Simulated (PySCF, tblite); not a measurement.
# C₆H₇ClGe: geometry, infrared bands and NMR shifts

Aim: predict the infrared bands and NMR shifts of C₆H₇ClGe (`C#C[C@@H]1C=C[CH2][Ge@@H]1[Cl]`).

The runs use tblite 0.8.0 and PySCF 2.14.0, with density-fitted response routines of our own; the level of theory stands in each step. All values are computed, except where a source is named. Atoms count from 0, in the outputs and in this text.

## Step 1: Starting geometry

15 atoms, charge 0, multiplicity 1; geometry from: force field or distance geometry start.

Bonds of the start (Å): C0–C1 1.22, C1–C2 1.44, C2–C3 1.48, C3–C4 1.26, C4–C5 1.48, C5–Ge6 1.98, Ge6–Cl7 2.14, Ge6–C2 1.96, C0–H8 1.07, C2–H9 1.12, C3–H10 1.14, C4–H11 1.14, C5–H12 1.12, C5–H13 1.09, Ge6–H14 1.53.

## Step 2: Optimising the geometry with GFN2-xTB

Job settings and geometry (Å):

```
{"job": {"kind": "relax", "xc": "GFN2-xTB", "basis": "xTB"}, "charge": 0, "multiplicity": 1}
C      2.749000    -1.197600     0.865200
C      1.578800    -0.879300     0.730500
C      0.191700    -0.505100     0.580900
C     -0.391200    -1.063700    -0.660100
C     -1.206800    -0.416200    -1.369400
C     -1.599300     0.956200    -0.988800
Ge    -0.002300     1.384200     0.102200
Cl     1.542600     2.063700    -1.219900
H      3.775200    -1.477100     0.997900
H     -0.423800    -0.736900     1.484900
H     -0.082700    -2.128200    -0.938300
H     -1.653600    -0.849300    -2.319600
H     -2.442600     0.900300    -0.259200
H     -1.726100     1.653800    -1.815800
H     -0.313200     2.303100     1.281900
```

Started as:

```bash
$ OMP_NUM_THREADS=1 python probes_run.py task.json out
```

This one command runs all jobs of the session in turn.

What it wrote:

```text
step      E/eV     max force
  0    -620.58394    5.856
  1    -620.66279    5.227
  2    -620.86567    4.324
  3    -620.87696    4.779
  4    -621.03117    0.464
  5    -621.05243    0.426
  6    -621.10480    0.279
  7    -621.11173    0.240
  8    -621.12496    0.217
  9    -621.13239    0.199
 10    -621.14136    0.216
 11    -621.14685    0.172
 12    -621.15126    0.166
 13    -621.15456    0.166
 14    -621.15749    0.171
 15    -621.15958    0.108
 16    -621.16089    0.081
 17    -621.16185    0.077
 18    -621.16288    0.111
 19    -621.16393    0.106
 20    -621.16478    0.070
 21    -621.16541    0.068
 22    -621.16606    0.079
 23    -621.16693    0.115
 24    -621.16816    0.123
 25    -621.16972    0.119
 26    -621.17142    0.120
 27    -621.17308    0.102
 28    -621.17450    0.086
 29    -621.17562    0.089
 30    -621.17649    0.070
 31    -621.17715    0.063
 32    -621.17768    0.058
 33    -621.17816    0.055
 34    -621.17858    0.053
 35    -621.17894    0.041
 36    -621.17921    0.035
 37    -621.17947    0.042
 38    -621.17981    0.044
 39    -621.18026    0.049
 40    -621.18072    0.047
 41    -621.18113    0.048
 42    -621.18150    0.058
 43    -621.18194    0.064
 44    -621.18242    0.056
 45    -621.18280    0.038
 46    -621.18304    0.035
 47    -621.18322    0.036
 48    -621.18345    0.034
 49    -621.18379    0.053
 50    -621.18420    0.057
 51    -621.18459    0.051
 52    -621.18489    0.037
 53    -621.18515    0.033
 54    -621.18539    0.045
 55    -621.18571    0.052
 56    -621.18617    0.072
 57    -621.18678    0.079
 58    -621.18751    0.084
 59    -621.18829    0.085
 60    -621.18905    0.073
 61    -621.18971    0.086
 62    -621.19027    0.076
 63    -621.19069    0.054
 64    -621.19101    0.046
 65    -621.19132    0.056
 66    -621.19160    0.059
 67    -621.19180    0.060
 68    -621.19203    0.045
 69    -621.19224    0.038
 70    -621.19246    0.047
 71    -621.19265    0.045
 72    -621.19280    0.033
 73    -621.19292    0.036
 74    -621.19309    0.057
 75    -621.19337    0.081
 76    -621.19374    0.094
 77    -621.19409    0.063
 78    -621.19432    0.039
 79    -621.19447    0.035
 80    -621.19462    0.045
 81    -621.19473    0.050
 82    -621.19486    0.035
 83    -621.19500    0.025
 84    -621.19511    0.026
 85    -621.19525    0.040
 86    -621.19538    0.035
 87    -621.19551    0.048
 88    -621.19566    0.049
 89    -621.19581    0.036
 90    -621.19592    0.021
 91    -621.19598    0.017
 92    -621.19601    0.016
 93    -621.19605    0.020
 94    -621.19609    0.018
 95    -621.19612    0.014
 96    -621.19615    0.013
 97    -621.19617    0.014
 98    -621.19619    0.012
 99    -621.19621    0.007
```

Step by step: (not every step is listed)

| step | energy from step 0 (eV) | largest force (eV/Å) |
| --- | --- | --- |
| 0 | 0.0000 | 5.8559 |
| 1 | -0.0788 | 5.2269 |
| 2 | -0.2817 | 4.3243 |
| 3 | -0.2930 | 4.7793 |
| 4 | -0.4472 | 0.4644 |
| 5 | -0.4685 | 0.4259 |
| 6 | -0.5209 | 0.2793 |
| 7 | -0.5278 | 0.2404 |
| 8 | -0.5410 | 0.2167 |
| 16 | -0.5770 | 0.0808 |
| 24 | -0.5842 | 0.1229 |
| 32 | -0.5937 | 0.0579 |
| 40 | -0.5968 | 0.0470 |
| 48 | -0.5995 | 0.0344 |
| 56 | -0.6022 | 0.0722 |
| 64 | -0.6071 | 0.0465 |
| 72 | -0.6089 | 0.0332 |
| 80 | -0.6107 | 0.0447 |
| 88 | -0.6117 | 0.0494 |
| 94 | -0.6122 | 0.0181 |
| 95 | -0.6122 | 0.0144 |
| 96 | -0.6122 | 0.0130 |
| 97 | -0.6122 | 0.0145 |
| 98 | -0.6123 | 0.0122 |
| 99 | -0.6123 | 0.0073 |

Distances of close pairs at the start and the end, largest changes first:

| bond | before (Å) | after (Å) | change (Å) |
| --- | --- | --- | --- |
| C2–Ge6 | 1.959 | 2.030 | +0.071 |
| C3–C4 | 1.260 | 1.324 | +0.064 |
| C3–H10 | 1.143 | 1.081 | -0.062 |
| C4–H11 | 1.136 | 1.081 | -0.054 |
| Ge6–Cl7 | 2.144 | 2.110 | -0.034 |
| C2–C3 | 1.481 | 1.506 | +0.026 |
| C5–H12 | 1.117 | 1.091 | -0.026 |
| C0–H8 | 1.072 | 1.049 | -0.023 |

The end geometry stands in the next job.

## Step 3: Harmonic vibrations with GFN2-xTB

Job settings and geometry (Å):

```
{"job": {"kind": "ir", "xc": "GFN2-xTB", "basis": "xTB"}, "charge": 0, "multiplicity": 1}
C      2.800666    -1.201140     0.595052
C      1.645167    -0.887706     0.631890
C      0.256098    -0.504282     0.624416
C     -0.501197    -1.194861    -0.479698
C     -1.290458    -0.515468    -1.297102
C     -1.465638     0.966542    -1.158791
Ge    -0.093828     1.453200     0.216884
Cl     1.581252     2.431216    -0.613330
H      3.810970    -1.482818     0.582550
H     -0.183066    -0.762882     1.594488
H     -0.357137    -2.261284    -0.579221
H     -1.830922    -1.008962    -2.093195
H     -2.476392     1.201279    -0.822156
H     -1.322468     1.463052    -2.119296
H     -0.577460     2.312102     1.389943
```

What it wrote:

```text
mode    cm-1     km/mol
  1      31.8      0.51
  2      68.2      0.43
  3     121.1      0.74
  4     137.9      1.71
  5     185.1      1.42
  6     308.5      8.42
  7     331.5      4.78
  8     350.6      1.86
  9     376.5     55.31
 10     482.1      5.82
 11     497.3      9.54
 12     533.0    104.55
 13     557.2     10.89
 14     623.1    138.65
 15     654.6     34.03
 16     662.0     31.39
 17     708.7     71.32
 18     741.6     26.25
 19     770.5     22.42
 20     904.9      0.24
 21     959.4      6.22
 22    1001.8      3.13
 23    1039.4     29.21
 24    1068.0      5.03
 25    1080.7      9.16
 26    1154.7      5.08
 27    1200.4      4.15
 28    1210.5      4.31
 29    1313.6     12.07
 30    1431.3      7.67
 31    1697.0     16.43
 32    1765.2    452.17
 33    2277.2     25.64
 34    2885.4     30.42
 35    2950.8     30.50
 36    2972.6     18.74
 37    3054.6     28.38
 38    3073.7     73.89
 39    3395.6      5.63
```

The strongest bands and the atoms that carry them (share of the mass-weighted mode):

| cm⁻¹ | km/mol | atoms |
| --- | --- | --- |
| 376 | 55.3 | Cl7 54 %, Ge6 34 % |
| 533 | 104.5 | H14 46 %, C5 13 %, Ge6 10 % |
| 623 | 138.7 | H14 57 %, H8 29 % |
| 655 | 34.0 | H8 74 %, C0 10 % |
| 662 | 31.4 | H8 48 %, H14 17 %, C2 11 % |
| 709 | 71.3 | H13 20 %, C5 18 %, H11 17 %, H12 11 % |
| 1765 | 452.2 | H14 98 % |
| 3074 | 73.9 | H10 75 %, H11 16 % |

## Step 4: Shielding tensors: PBE0/pcSseg-1

The job, as its differences from that of step 3:

```diff
@@ -1,2 +1,2 @@
-{"job": {"kind": "ir", "xc": "GFN2-xTB", "basis": "xTB"}, "charge": 0, "multiplicity": 1}
+{"job": {"kind": "nmr", "xc": "PBE0", "basis": "pcSseg-1"}, "charge": 0, "multiplicity": 1}
 C      2.800666    -1.201140     0.595052
```

Level: GIAO PBE0/pcSseg-1 NMR shielding, non-relativistic, gas phase.

What it wrote:

```text
coarse grid: 62120 points
cycle   1  E = -2768.9339733415  dE =  4.541e-01  |g| = 9.908e-01  |ddm| = 3.956e+00
cycle   2  E = -2768.8855383991  dE =  4.843e-02  |g| = 1.090e+00  |ddm| = 1.528e+00
cycle   3  E = -2769.0413141346  dE = -1.558e-01  |g| = 1.267e-01  |ddm| = 9.323e-01
cycle   4  E = -2769.0422818802  dE = -9.677e-04  |g| = 1.009e-01  |ddm| = 1.868e-01
cycle   5  E = -2769.0447929200  dE = -2.511e-03  |g| = 1.760e-02  |ddm| = 8.264e-02
cycle   6  E = -2769.0448676240  dE = -7.470e-05  |g| = 2.830e-03  |ddm| = 1.997e-02
cycle   7  E = -2769.0448696494  dE = -2.025e-06  |g| = 8.042e-04  |ddm| = 3.965e-03
final grid: 129640 points
cycle   8  E = -2769.0448497003  dE = -9.311e-09  |g| = 8.649e-04  |ddm| = 2.854e-03
cycle   9  E = -2769.0448495975  dE =  1.028e-07  |g| = 1.075e-03  |ddm| = 2.069e-03
cycle  10  E = -2769.0448498843  dE = -2.868e-07  |g| = 2.025e-04  |ddm| = 1.062e-03
cycle  11  E = -2769.0448498935  dE = -9.205e-09  |g| = 4.427e-05  |ddm| = 1.735e-04
cycle  12  E = -2769.0448498940  dE = -4.957e-10  |g| = 8.041e-06  |ddm| = 4.354e-05
converged SCF energy = -2769.0448498940

GIAO shielding tensors (ppm)
atom      isotropic    diamagn.    paramagn.     s11        s22        s33       span
  0 C      109.822     257.902    -148.080     40.703     40.911    247.853    207.150
  1 C      101.331     261.383    -160.052      0.638      8.297    295.058    294.420
  2 C      156.695     244.786     -88.092    142.671    158.250    169.164     26.494
  3 C       46.342     253.962    -207.621    -58.706     68.502    129.228    187.934
  4 C       49.425     254.403    -204.978    -56.200     59.340    145.135    201.335
  5 C      157.587     252.696     -95.109    144.260    151.249    177.251     32.991
  6 Ge    1267.035    2752.590   -1485.555   1163.445   1294.366   1343.295    179.849
  7 Cl     993.812    1148.009    -154.197    956.033    999.722   1025.682     69.648
  8 H       30.084      34.435      -4.350     24.422     25.170     40.660     16.238
  9 H       28.598      27.882       0.716     23.751     26.406     35.638     11.887
 10 H       25.586      30.217      -4.631     22.606     26.846     27.306      4.700
 11 H       25.477      29.853      -4.376     22.486     26.545     27.399      4.913
 12 H       29.676      29.136       0.540     24.698     26.826     37.504     12.805
 13 H       29.632      29.055       0.577     24.760     27.812     36.325     11.565
 14 H       25.461      26.824      -1.363     18.383     20.330     37.669     19.286
```

Run time: 62 s. Hardware: 1 thread of Arm Neoverse N1, shared host; peak memory 1 GiB.

The references, computed at this level on geometries of the same kind, shield at (ppm): ¹H TMS 31.72, ¹³C TMS 186.9, ⁷³Ge GeMe4 1331, ³⁵Cl HCl 950. Their shielding less the atom's gives the shift. The references are single molecules in the gas phase.

| atoms | environment | σ (ppm) | δ (ppm) |
| --- | --- | --- | --- |
| C3 | alkene CH | 46.3 | 140.6 |
| C4 | alkene CH | 49.4 | 137.5 |
| C1 | alkyne carbon | 101.3 | 85.6 |
| C0 | terminal alkyne carbon | 109.8 | 77.1 |
| C2 | allylic sp3 CH bonded to Ge | 156.7 | 30.2 |
| C5 | allylic sp3 CH2 bonded to Ge | 157.6 | 29.3 |
| H14 | hydrogen on a germanium bonded to 2 C, Cl, in a 5-membered ring | 25.46 | 6.26 |
| H11 | hydrogen on an alkene CH | 25.48 | 6.24 |
| H10 | hydrogen on an alkene CH | 25.59 | 6.13 |
| H9 | hydrogen on an allylic sp3 CH bonded to Ge | 28.60 | 3.12 |
| H13 | hydrogen on an allylic sp3 CH2 bonded to Ge | 29.63 | 2.08 |
| H12 | hydrogen on an allylic sp3 CH2 bonded to Ge | 29.68 | 2.04 |
| H8 | hydrogen on a terminal alkyne carbon | 30.08 | 1.63 |
| Ge6 | germanium bonded to 2 C, Cl, H, in a 5-membered ring | 1267 | 64 |
| Cl7 | chlorine bonded to Ge | 994 | -44 |

Charges from the same density, by scheme (e):

| atoms | Mulliken | IAO | Hirshfeld | ESP fit |
| --- | --- | --- | --- | --- |
| C0 | -0.40 | -0.25 | -0.13 | -0.38 |
| C1 | 0.35 | -0.03 | -0.06 | -0.18 |
| C2 | -0.54 | -0.36 | -0.09 | 0.42 |
| C3 | -0.04 | -0.15 | -0.05 | -0.35 |
| C4 | -0.14 | -0.15 | -0.05 | -0.12 |
| C5 | -0.44 | -0.52 | -0.15 | -0.09 |
| Ge6 | 0.76 | 0.81 | 0.40 | 0.16 |
| Cl7 | -0.32 | -0.29 | -0.15 | -0.16 |

Mayer bond orders: C0–C1 2.52, C1–C2 0.95, C2–C3 0.97, C3–C4 1.92, C4–C5 1.01, C5–Ge6 0.94, Ge6–Cl7 0.99, Ge6–C2 0.83.

Ring of atoms C2, C3, C4, C5, Ge6: NICS(0) -3.2, NICS(1) -3.5, NICS(1)zz -1.9 ppm (means of both faces).

## Step 5: Outcome

```
                                 quantity                                         value
strongest single infrared mode (GFN2-xTB)                         1765 cm⁻¹, 452 km/mol
             zero-point energy (GFN2-xTB)                                 63.7 kcal/mol
   ¹³C shifts against TMS (PBE0/pcSseg-1)      140.6, 137.5, 85.6, 77.1, 30.2, 29.3 ppm
    ¹H shifts against TMS (PBE0/pcSseg-1)  6.26, 6.24, 6.13, 3.12, 2.08, 2.04, 1.63 ppm
⁷³Ge shifts against GeMe4 (PBE0/pcSseg-1)                                        64 ppm
  ³⁵Cl shifts against HCl (PBE0/pcSseg-1)                                       -44 ppm
```

The optimisation took 99 steps and gained 0.612 eV; among the close pairs (by a distance rule), C2–Ge6 changed most, from 1.959 to 2.030 Å. No mode is imaginary among the 39: a minimum at this level. The strongest single mode, at 1765 cm⁻¹, moves mainly H14. Unscaled tight-binding wavenumbers are off by several per cent, some by more. Its intensities can rank the bands wrongly. At PBE0/pcSseg-1: Shielding is most anisotropic at C1 (span 294 ppm, paramagnetic term -160 ppm). Spin-orbit coupling is left out, which matters for shieldings and couplings at and beside the heavy atoms.
